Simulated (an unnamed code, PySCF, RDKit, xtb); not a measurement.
**C7H14O2: which of the isomers drawn lies lowest?**

Which of a sample of isomers of C7H14O2 is the most stable in the gas at 298.15 K, and what are its properties? The sample is small against all isomers, and the most stable one of this formula need not be in it.

The funnel: GFN2-xTB relaxations, single points with a density functional, relaxations at PBE-D3(BJ)/def2-SVP, harmonic vibrations (at GFN2-xTB), and a last energy at a higher level. All values are calculated.

## Step 1: Drawing up candidates

Isomers were taken from a list of plausible structures; this is a sample, not all of them. That gives 14 candidates.

```tsv
label	SMILES	spin
c094	CCO[C@H](C)C(=O)CC	singlet
c109	CC(=O)OCCC(C)C	singlet
c240	C=C(C)O[C@H](C)OCC	singlet
c358	CCOC(=O)C(C)(C)C	singlet
c369	CCC(=O)OCC(C)C	singlet
c413	CCCCC(=O)OCC	singlet
c467	COC(C)(OC)C1CC1	singlet
c506	COC[C@@H]1CCCCO1	singlet
c558	CCOC(=O)CC(C)C	singlet
c639	CO[C@@H]1CCC[C@H]1CO	singlet
c817	CC(C)O[C@@H]1CO[C@@H]1C	singlet
c920	CCO/C=C/OC(C)C	singlet
c945	CC(C)C1COCOC1	singlet
c968	CO/C(C)=C(/C)CCO	singlet
```

Candidates are built by distance geometry, with a force field where one applies, in up to four conformers (letters a to d).

## Step 2: Search with GFN2-xTB

All 52 starts are relaxed the same way. One of them, c558d (taken from a list of plausible isomers, embedded by distance geometry and MMFF94), in full:

File start.xyz:

```xyz
23
c558d
C     -3.023285    -0.352663    -0.907852
C     -2.916544     1.009596    -0.302009
C     -1.214694     0.916934     1.328765
C      0.297363     1.242609     1.599828
C      1.226821     0.354733     0.762248
C      1.180697    -1.096980     1.166039
C      2.597804     0.884197     0.878098
O     -1.562726     1.258405     0.050290
O     -1.881950     0.358399     2.121646
H     -4.017597    -0.562823    -1.257516
H     -2.323197    -0.514123    -1.738151
H     -2.711502    -1.124384    -0.139258
H     -3.190647     1.750179    -1.069727
H     -3.575429     1.174256     0.528202
H      0.448648     1.104188     2.661116
H      0.394269     2.254404     1.351413
H      0.952330     0.424404    -0.300385
H      1.867291    -1.670790     0.613140
H      0.143688    -1.538524     1.068008
H      1.431320    -1.231501     2.294604
H      2.966954     0.872261     1.916002
H      3.353149     0.308384     0.273606
H      2.706008     1.949577     0.584138
```

Started as:

```sh
$ xtb start.xyz --gfn 2 --opt
```

Output (excerpt; [...] marks lines left out):

```text
* xtb version 6.7.1
[...]
          :  # basis functions                  50          :
[...]
          :  # electrons                        54          :
[...]
          :  Hamiltonian                  GFN2-xTB          :
[...]
          :  net charge                          0          :
          :  unpaired electrons                  0          :
[...]
   *** convergence criteria satisfied after 11 iterations ***
[...]
   *** GEOMETRY OPTIMIZATION CONVERGED AFTER 11 ITERATIONS ***
[...]
   *** convergence criteria satisfied after 3 iterations ***
[...]
         ::                     SUMMARY                     ::
         :::::::::::::::::::::::::::::::::::::::::::::::::::::
         :: total energy             -30.283603191407 Eh    ::
         :: gradient norm              0.000495000753 Eh/a0 ::
         :: HOMO-LUMO gap              4.969903336860 eV    ::
         ::.................................................::
         :: SCC energy               -30.648648983817 Eh    ::
         :: -> isotropic ES            0.047567073791 Eh    ::
         :: -> anisotropic ES          0.003763140109 Eh    ::
         :: -> anisotropic XC          0.009494931406 Eh    ::
         :: -> dispersion             -0.015021510283 Eh    ::
         :: repulsion energy           0.365045792411 Eh    ::
         :: add. restraining           0.000000000000 Eh    ::
         :: total charge               0.000000000000 e     ::
         :::::::::::::::::::::::::::::::::::::::::::::::::::::
[...]
        27        2.0000           -0.4088049             -11.1241 (HOMO)
        28                         -0.2261643              -6.1542 (LUMO)
[...]
          | TOTAL ENERGY              -30.283603191407 Eh   |
          | GRADIENT NORM               0.000495000753 Eh/α |
          | HOMO-LUMO GAP               4.969903336860 eV   |
           -------------------------------------------------
[...]
```

## Step 3: What the search left

52 of the 52 relaxations converged; 1 ended on a minimum already found. 51 distinct structures remain, the lowest 22 here:

```tsv
label	start	SMILES after	spin	energy (kcal/mol)
c358b	drawn	CCOC(=O)C(C)(C)C	singlet	0.0
c358a	drawn	CCOC(=O)C(C)(C)C	singlet	0.5
c558d	drawn	CCOC(=O)CC(C)C	singlet	1.1
c558b	drawn	CCOC(=O)CC(C)C	singlet	1.1
c109a	drawn	CC(=O)OCCC(C)C	singlet	1.2
c369b	drawn	CCC(=O)OCC(C)C	singlet	1.4
c369d	drawn	CCC(=O)OCC(C)C	singlet	1.4
c109b	drawn	CC(=O)OCCC(C)C	singlet	1.6
c558a	drawn	CCOC(=O)CC(C)C	singlet	1.7
c558c	drawn	CCOC(=O)CC(C)C	singlet	1.9
c109c	drawn	CC(=O)OCCC(C)C	singlet	2.1
c369c	drawn	CCC(=O)OCC(C)C	singlet	2.2
c109d	drawn	CC(=O)OCCC(C)C	singlet	2.4
c369a	drawn	CCC(=O)OCC(C)C	singlet	2.5
c413d	drawn	CCCCC(=O)OCC	singlet	2.9
c413b	drawn	CCCCC(=O)OCC	singlet	2.9
c413a	drawn	CCCCC(=O)OCC	singlet	3.4
c413c	drawn	CCCCC(=O)OCC	singlet	3.7
c945b	drawn	CC(C)C1COCOC1	singlet	8.8
c945a	drawn	CC(C)C1COCOC1	singlet	8.9
c945c	drawn	CC(C)C1COCOC1	singlet	11.9
c945d	drawn	CC(C)C1COCOC1	singlet	12.3
```

## Step 4: Second filter: single points

A choice of the minima (the low ones first, few conformers of a pattern, up to a cap) and the lowest that fell apart get a single point at r2SCAN-D4/def2-SVP on the tight-binding geometry, and one at HF/STO-3G for comparison. The lowest singlets are also tried as triplets at the same geometry (label ending in t). Within 60 kcal/mol but not screened, among others: c558a, c558c, c109c, c369c, c109d, c369a, c413a, c413c, c945c, c945d and 25 more. The first, c358b:

File input.yaml:

```yaml
crystal:
  periodic: [false, false, false]
  atoms:
    - symbol: C
      position_ang: [0.061782, 2.205748, -3.183473]
    - symbol: C
      position_ang: [-1.101187, 2.210978, -2.201694]
    - symbol: C
      position_ang: [-0.213966, 1.403766, -0.170057]
    - symbol: C
      position_ang: [-0.144180, 0.186711, 0.747997]
    - symbol: C
      position_ang: [0.488113, -0.968504, -0.035638]
    - symbol: C
      position_ang: [0.708506, 0.530220, 1.968031]
    - symbol: C
      position_ang: [-1.565994, -0.186410, 1.179258]
    - symbol: O
      position_ang: [-0.976105, 1.161088, -1.242810]
    - symbol: O
      position_ang: [0.336160, 2.454494, 0.031964]
    - symbol: H
      position_ang: [0.135022, 1.238703, -3.675571]
    - symbol: H
      position_ang: [0.991400, 2.405848, -2.656292]
    - symbol: H
      position_ang: [-0.090184, 2.976242, -3.933888]
    - symbol: H
      position_ang: [-2.048312, 2.020967, -2.711394]
    - symbol: H
      position_ang: [-1.145881, 3.169126, -1.673675]
    - symbol: H
      position_ang: [-0.109180, -1.204786, -0.912488]
    - symbol: H
      position_ang: [1.493160, -0.704996, -0.358316]
    - symbol: H
      position_ang: [0.549045, -1.852388, 0.595370]
    - symbol: H
      position_ang: [0.770171, -0.326246, 2.634793]
    - symbol: H
      position_ang: [1.712416, 0.812041, 1.661367]
    - symbol: H
      position_ang: [0.275721, 1.367981, 2.508592]
    - symbol: H
      position_ang: [-2.025254, 0.633907, 1.726880]
    - symbol: H
      position_ang: [-1.537828, -1.060196, 1.826538]
    - symbol: H
      position_ang: [-2.179791, -0.412815, 0.311476]
basis:
  gaussian:
    orbitals: def2-SVP
hamiltonian:
  xc: {name: r2SCAN}
  dispersion: d4
scf:
  lower_state_search: "off"
```

Started as:

```sh
$ dft run input.yaml --threads 4 --pin off --max-ram 8700MiB --events-out events.jsonl --progress --plain --runs-dir runs
```

Output (excerpt; [...] marks lines left out):

```text
Warning: RAYON_NUM_THREADS=4 ignored (pool sized by the plan → 4); use --threads N
Functional definition: r2SCAN
  name "r2SCAN"
[...]
2204 factors; their error is unknown
[...]
mean field -11567.15569382 eV, -425.0851312483 hartree, gradient 5.4e-6 eV, S^2 0.000000; 0 other end points of the search recorded, 0 dependent functions left out
reference -11567.15570728 eV, -425.0851317428 hartree; 36, 36 occupied and 160, 160 virtual orbitals, 2204 factors
Total energy: -11567.31050433 eV, -425.0908204294 hartree
Checks for a lower state left out: stability, starts, cluster_reference, orbital_swaps, neighbouring_geometries, increment
```

Wall time 3.6 s (4 threads of Arm Neoverse V1, shared host); peak memory 0.3 GiB.

Relative energies in kcal/mol, each column from its lowest structure that stays in one piece:

```tsv
label	SMILES	spin	GFN2-xTB	HF/STO-3G	r2SCAN-D4/def2-SVP
c358b	CCOC(=O)C(C)(C)C	singlet	0.0	10.5	0.0
c358a	CCOC(=O)C(C)(C)C	singlet	0.5	10.1	0.2
c369b	CCC(=O)OCC(C)C	singlet	1.4	9.8	0.9
c558b	CCOC(=O)CC(C)C	singlet	1.1	10.5	1.2
c558d	CCOC(=O)CC(C)C	singlet	1.1	10.6	1.8
c109a	CC(=O)OCCC(C)C	singlet	1.2	12.6	2.1
c369d	CCC(=O)OCC(C)C	singlet	1.4	10.5	2.3
c109b	CC(=O)OCCC(C)C	singlet	1.6	11.2	2.3
c413d	CCCCC(=O)OCC	singlet	2.9	12.3	2.7
c413b	CCCCC(=O)OCC	singlet	2.9	10.6	3.2
c945a	CC(C)C1COCOC1	singlet	8.9	0.4	26.6
c945b	CC(C)C1COCOC1	singlet	8.8	0.0	26.6
c639a	CO[C@@H]1CCC[C@H]1CO	singlet	12.7	7.4	28.6
c506a	COC[C@@H]1CCCCO1	singlet	13.2	1.7	31.7
c639b	CO[C@@H]1CCC[C@H]1CO	singlet	14.3	9.6	31.8
c506d	COC[C@@H]1CCCCO1	singlet	14.0	4.4	34.4
c358bt	CCOC(=O)C(C)(C)C	triplet	–	–	120.5
c369bt	CCC(=O)OCC(C)C	triplet	–	–	124.9
```


## Step 5: Relaxing the best candidates

7 candidates are relaxed at PBE-D3(BJ)/def2-SVP (chosen among the lowest in one piece, one conformer a pattern). The first, c358b:

File input.yaml:

```yaml
basis:
  gaussian:
    orbitals: def2-SVP
crystal:
  periodic: [false, false, false]
  atoms:
    - {symbol: C, position_ang: [0.061782, 2.205748, -3.183473]}
    - {symbol: C, position_ang: [-1.101187, 2.210978, -2.201694]}
    - {symbol: C, position_ang: [-0.213966, 1.403766, -0.170057]}
    - {symbol: C, position_ang: [-0.144180, 0.186711, 0.747997]}
    - {symbol: C, position_ang: [0.488113, -0.968504, -0.035638]}
    - {symbol: C, position_ang: [0.708506, 0.530220, 1.968031]}
    - {symbol: C, position_ang: [-1.565994, -0.186410, 1.179258]}
    - {symbol: O, position_ang: [-0.976105, 1.161088, -1.242810]}
    - {symbol: O, position_ang: [0.336160, 2.454494, 0.031964]}
    - {symbol: H, position_ang: [0.135022, 1.238703, -3.675571]}
    - {symbol: H, position_ang: [0.991400, 2.405848, -2.656292]}
    - {symbol: H, position_ang: [-0.090184, 2.976242, -3.933888]}
    - {symbol: H, position_ang: [-2.048312, 2.020967, -2.711394]}
    - {symbol: H, position_ang: [-1.145881, 3.169126, -1.673675]}
    - {symbol: H, position_ang: [-0.109180, -1.204786, -0.912488]}
    - {symbol: H, position_ang: [1.493160, -0.704996, -0.358316]}
    - {symbol: H, position_ang: [0.549045, -1.852388, 0.595370]}
    - {symbol: H, position_ang: [0.770171, -0.326246, 2.634793]}
    - {symbol: H, position_ang: [1.712416, 0.812041, 1.661367]}
    - {symbol: H, position_ang: [0.275721, 1.367981, 2.508592]}
    - {symbol: H, position_ang: [-2.025254, 0.633907, 1.726880]}
    - {symbol: H, position_ang: [-1.537828, -1.060196, 1.826538]}
    - {symbol: H, position_ang: [-2.179791, -0.412815, 0.311476]}
hamiltonian:
  xc: pbe
  dispersion: d3bj
scf:
  lower_state_search: off
relax:
  f_tol: 0.006
```

Started as:

```sh
$ dft run input.yaml --threads 4 --pin off --max-ram 8700MiB --events-out events.jsonl --progress --plain --runs-dir runs
```

Output (excerpt; [...] marks lines left out):

```text
Warning: RAYON_NUM_THREADS=4 ignored (pool sized by the plan → 4); use --threads N
[...]
Functional definition: PBE
  name "PBE"
[...]
2204 factors; their error is unknown
[...]
mean field -11559.12554404 eV, -424.7900286868 hartree, gradient 7.8e-6 eV, S^2 0.000000; 0 other end points of the search recorded, 0 dependent functions left out
[...]
reference -11559.12558756 eV, -424.7900302860 hartree; 36, 36 occupied and 160, 160 virtual orbitals, 2204 factors
[...]
Atom 19 at     0.277088     1.383155     2.541097 Å, force    -0.000581     0.000588     0.000939 eV/Å
Atom 20 at    -2.058636     0.632548     1.744508 Å, force    -0.000987    -0.000216     0.000185 eV/Å
Atom 21 at    -1.545461    -1.081514     1.858918 Å, force     0.000029    -0.000034    -0.000167 eV/Å
Atom 22 at    -2.206246    -0.441806     0.313583 Å, force    -0.000201     0.000000     0.000467 eV/Å
Dipole moment:    -0.169478    -0.211458    -0.213020 e Å
Checks for a lower state left out: stability, starts, cluster_reference, orbital_swaps, neighbouring_geometries, increment
```

Wall time 15 s (4 threads of Arm Neoverse V1, shared host); peak memory 0.29 GiB.

Energy change by step (eV): 0.0000, -0.1192, -0.1308, -0.1309, -0.1308, -0.1315.

After the run. Some bond lengths: C1–C2 1.520 Å, C3–C4 1.536 Å, C4–C5 1.544 Å, C4–C6 1.535 Å, C4–C7 1.543 Å, C2–O8 1.444 Å, C3–O8 1.360 Å, C3–O9 1.217 Å, C1–H10 1.108 Å, C1–H11 1.107 Å, C1–H12 1.109 Å, C2–H13 1.108 Å, C2–H14 1.109 Å, C5–H15 1.107 Å, C5–H16 1.109 Å, C5–H17 1.109 Å. Some angles: C1–C2–O8 111.5°, C3–C4–C5 108.5°, C3–C4–C6 108.7°, C3–C4–C7 109.0°, C5–C4–C6 110.4°, C5–C4–C7 109.8°, C6–C4–C7 110.5°, C4–C3–O8 111.1°, C4–C3–O9 125.5°, O8–C3–O9 123.3°.

## Step 6: After refinement

```tsv
label	spin	r2SCAN-D4/def2-SVP (kcal/mol)	PBE-D3(BJ)/def2-SVP, relaxed (kcal/mol)	time
c358b	singlet	0.0	0.0	15 s
c369b	singlet	0.9	0.1	23 s
c558b	singlet	1.2	0.3	16 s
c109a	singlet	2.1	0.7	1.7 min
c413d	singlet	2.7	1.4	23 s
c945a	singlet	26.6	25.7	13 s
c639a	singlet	28.6	26.5	17 s
```

c358b: Some bond lengths: C1–C2 1.520 Å, C3–C4 1.536 Å, C4–C5 1.544 Å, C4–C6 1.535 Å, C4–C7 1.543 Å, C2–O8 1.444 Å, C3–O8 1.360 Å, C3–O9 1.217 Å, C1–H10 1.108 Å, C1–H11 1.107 Å, C1–H12 1.109 Å, C2–H13 1.108 Å, C2–H14 1.109 Å, C5–H15 1.107 Å, C5–H16 1.109 Å, C5–H17 1.109 Å. Some angles: C1–C2–O8 111.5°, C3–C4–C5 108.5°, C3–C4–C6 108.7°, C3–C4–C7 109.0°, C5–C4–C6 110.4°, C5–C4–C7 109.8°, C6–C4–C7 110.5°, C4–C3–O8 111.1°, C4–C3–O9 125.5°, O8–C3–O9 123.3°.

c369b: Some bond lengths: C1–C2 1.524 Å, C2–C3 1.517 Å, C4–C5 1.532 Å, C5–C6 1.533 Å, C5–C7 1.532 Å, C3–O8 1.217 Å, C3–O9 1.360 Å, C4–O9 1.442 Å, C1–H10 1.108 Å, C1–H11 1.107 Å, C1–H12 1.108 Å, C2–H13 1.111 Å, C2–H14 1.112 Å, C4–H15 1.110 Å, C4–H16 1.109 Å, C5–H17 1.112 Å. Some angles: C1–C2–C3 113.0°, C2–C3–O8 125.4°, C2–C3–O9 110.7°, O8–C3–O9 123.9°, C4–C5–C6 109.4°, C4–C5–C7 111.7°, C6–C5–C7 112.0°, C5–C4–O9 112.4°, C3–O9–C4 116.3°, C1–C2–H13 112.0°.

c558b: Some bond lengths: C1–C2 1.520 Å, C3–C4 1.517 Å, C4–C5 1.535 Å, C5–C6 1.534 Å, C5–C7 1.533 Å, C2–O8 1.445 Å, C3–O8 1.358 Å, C3–O9 1.218 Å, C1–H10 1.108 Å, C1–H11 1.109 Å, C1–H12 1.107 Å, C2–H13 1.109 Å, C2–H14 1.108 Å, C4–H15 1.113 Å, C4–H16 1.111 Å, C5–H17 1.112 Å. Some angles: C1–C2–O8 111.5°, C3–C4–C5 113.8°, C4–C3–O8 110.8°, C4–C3–O9 125.4°, O8–C3–O9 123.7°, C4–C5–C6 111.4°, C4–C5–C7 110.6°, C6–C5–C7 111.5°, C2–O8–C3 116.3°, C1–C2–H13 110.8°.

c109a: Some bond lengths: C1–C2 1.511 Å, C3–C4 1.524 Å, C4–C5 1.540 Å, C5–C6 1.534 Å, C5–C7 1.534 Å, C2–O8 1.217 Å, C2–O9 1.360 Å, C3–O9 1.445 Å, C1–H10 1.106 Å, C1–H11 1.104 Å, C1–H12 1.109 Å, C3–H13 1.109 Å, C3–H14 1.108 Å, C4–H15 1.112 Å, C4–H16 1.114 Å, C5–H17 1.115 Å. Some angles: C1–C2–O8 125.2°, C1–C2–O9 110.3°, O8–C2–O9 124.5°, C3–C4–C5 116.1°, C4–C3–O9 110.7°, C4–C5–C6 112.6°, C4–C5–C7 110.0°, C6–C5–C7 111.3°, C2–O9–C3 117.9°, C2–C1–H10 111.0°.

## Step 7: Vibrations and thermal terms

The lowest few in one piece go on as finalists. In this search the thermal terms come from GFN2-xTB at its own nearest minimum. The first, c358b:

File start.xyz:

```xyz
23
c358b
C      0.057418     2.221417    -3.204004
C     -1.101081     2.230346    -2.219896
C     -0.209077     1.408091    -0.166938
C     -0.143882     0.181698     0.756118
C      0.491357    -0.986960    -0.027946
C      0.712227     0.533346     1.980107
C     -1.575597    -0.197347     1.189678
O     -0.984081     1.160869    -1.256696
O      0.351267     2.471208     0.027872
H      0.141217     1.239585    -3.711353
H      1.010366     2.437793    -2.683177
H     -0.094556     2.999636    -3.979079
H     -2.069003     2.046967    -2.726553
H     -1.149322     3.195916    -1.676349
H     -0.111086    -1.241435    -0.921026
H      1.518286    -0.734071    -0.361964
H      0.555864    -1.884974     0.619993
H      0.779685    -0.339858     2.659824
H      1.736888     0.826869     1.680252
H      0.277088     1.383155     2.541097
H     -2.058636     0.632548     1.744508
H     -1.545461    -1.081514     1.858918
H     -2.206246    -0.441806     0.313583
```

Started as:

```sh
$ xtb start.xyz --gfn 2 --ohess tight
```

Output (excerpt; [...] marks lines left out):

```text
[...]
         ::                     SUMMARY                     ::
         :::::::::::::::::::::::::::::::::::::::::::::::::::::
         :: total energy             -30.285331542540 Eh    ::
         :: gradient norm              0.000293661778 Eh/a0 ::
         :: HOMO-LUMO gap              4.853964429921 eV    ::
         ::.................................................::
         :: SCC energy               -30.651303306747 Eh    ::
         :: -> isotropic ES            0.047446230459 Eh    ::
         :: -> anisotropic ES          0.003789509326 Eh    ::
         :: -> anisotropic XC          0.009474444941 Eh    ::
         :: -> dispersion             -0.015704620896 Eh    ::
         :: repulsion energy           0.365971764206 Eh    ::
         :: add. restraining           0.000000000000 Eh    ::
         :: total charge              -0.000000000000 e     ::
         :::::::::::::::::::::::::::::::::::::::::::::::::::::
[...]
          | TOTAL ENERGY              -30.285331542541 Eh   |
          | TOTAL ENTHALPY            -30.073644800756 Eh   |
          | TOTAL FREE ENERGY         -30.122811684091 Eh   |
          | GRADIENT NORM               0.000293611161 Eh/α |
[...]
```

## Step 8: Thermal terms of the finalists

As xtb prints them, at 298.15 K, with its own treatment of low modes:

```tsv
label	SMILES	spin	lowest mode (cm⁻¹)	zero-point (kcal/mol)	G − E (kcal/mol)
c358b	CCOC(=O)C(C)(C)C	singlet	23	125.0	102.0
c369b	CCC(=O)OCC(C)C	singlet	10i	125.2	101.6
c558b	CCOC(=O)CC(C)C	singlet	19	125.4	102.1
c109a	CC(=O)OCCC(C)C	singlet	39	125.3	102.1
c413d	CCCCC(=O)OCC	singlet	30	125.8	102.7
c945a	CC(C)C1COCOC1	singlet	33i	127.1	106.6
c639a	CO[C@@H]1CCC[C@H]1CO	singlet	41	126.7	104.6
```

c369b, c945a keep an imaginary mode, a small one that points to a nearly free motion; the harmonic terms are rough for it.

## Step 9: Last filter: a higher level

Single points at PBE0-D4/def2-TZVP on the refined geometries decide the order.

c358b, PBE0-D4/def2-TZVP:

File input.yaml:

```yaml
basis:
  gaussian:
    orbitals: def2-TZVP
crystal:
  periodic: [false, false, false]
  atoms:
    - symbol: C
      position_ang: [0.057418, 2.221417, -3.204004]
    - symbol: C
      position_ang: [-1.101081, 2.230346, -2.219896]
    - symbol: C
      position_ang: [-0.209077, 1.408091, -0.166938]
    - symbol: C
      position_ang: [-0.143882, 0.181698, 0.756118]
    - symbol: C
      position_ang: [0.491357, -0.986960, -0.027946]
    - symbol: C
      position_ang: [0.712227, 0.533346, 1.980107]
    - symbol: C
      position_ang: [-1.575597, -0.197347, 1.189678]
    - symbol: O
      position_ang: [-0.984081, 1.160869, -1.256696]
    - symbol: O
      position_ang: [0.351267, 2.471208, 0.027872]
    - symbol: H
      position_ang: [0.141217, 1.239585, -3.711353]
    - symbol: H
      position_ang: [1.010366, 2.437793, -2.683177]
    - symbol: H
      position_ang: [-0.094556, 2.999636, -3.979079]
    - symbol: H
      position_ang: [-2.069003, 2.046967, -2.726553]
    - symbol: H
      position_ang: [-1.149322, 3.195916, -1.676349]
    - symbol: H
      position_ang: [-0.111086, -1.241435, -0.921026]
    - symbol: H
      position_ang: [1.518286, -0.734071, -0.361964]
    - symbol: H
      position_ang: [0.555864, -1.884974, 0.619993]
    - symbol: H
      position_ang: [0.779685, -0.339858, 2.659824]
    - symbol: H
      position_ang: [1.736888, 0.826869, 1.680252]
    - symbol: H
      position_ang: [0.277088, 1.383155, 2.541097]
    - symbol: H
      position_ang: [-2.058636, 0.632548, 1.744508]
    - symbol: H
      position_ang: [-1.545461, -1.081514, 1.858918]
    - symbol: H
      position_ang: [-2.206246, -0.441806, 0.313583]
hamiltonian:
  xc: pbe0
  dispersion: d4
magnetization:
  spin_polarized: false
```

Started as:

```sh
$ dft run input.yaml --threads 4 --pin off --max-ram 8700MiB --events-out events.jsonl --progress --plain --runs-dir runs
```

Output (excerpt; [...] marks lines left out):

```text
Warning: RAYON_NUM_THREADS=4 ignored (pool sized by the plan → 4); use --threads N
Functional definition: PBE0
  name "PBE0"
[...]
2178 factors; their error is unknown
[...]
mean field -11573.18799800 eV, -425.3068143378 hartree, gradient 3.1e-5 eV, S^2 0.000000; 0 other end points of the search recorded, 0 dependent functions left out
reference -11573.18803971 eV, -425.3068158707 hartree; 36, 36 occupied and 327, 327 virtual orbitals, 2178 factors
Total energy: -11573.64942311 eV, -425.3237713980 hartree
```

It took 8.1 s on 4 threads of Arm Neoverse V1, shared host; peak memory 1.1 GiB.

(Part 1 of 2 ends here.)
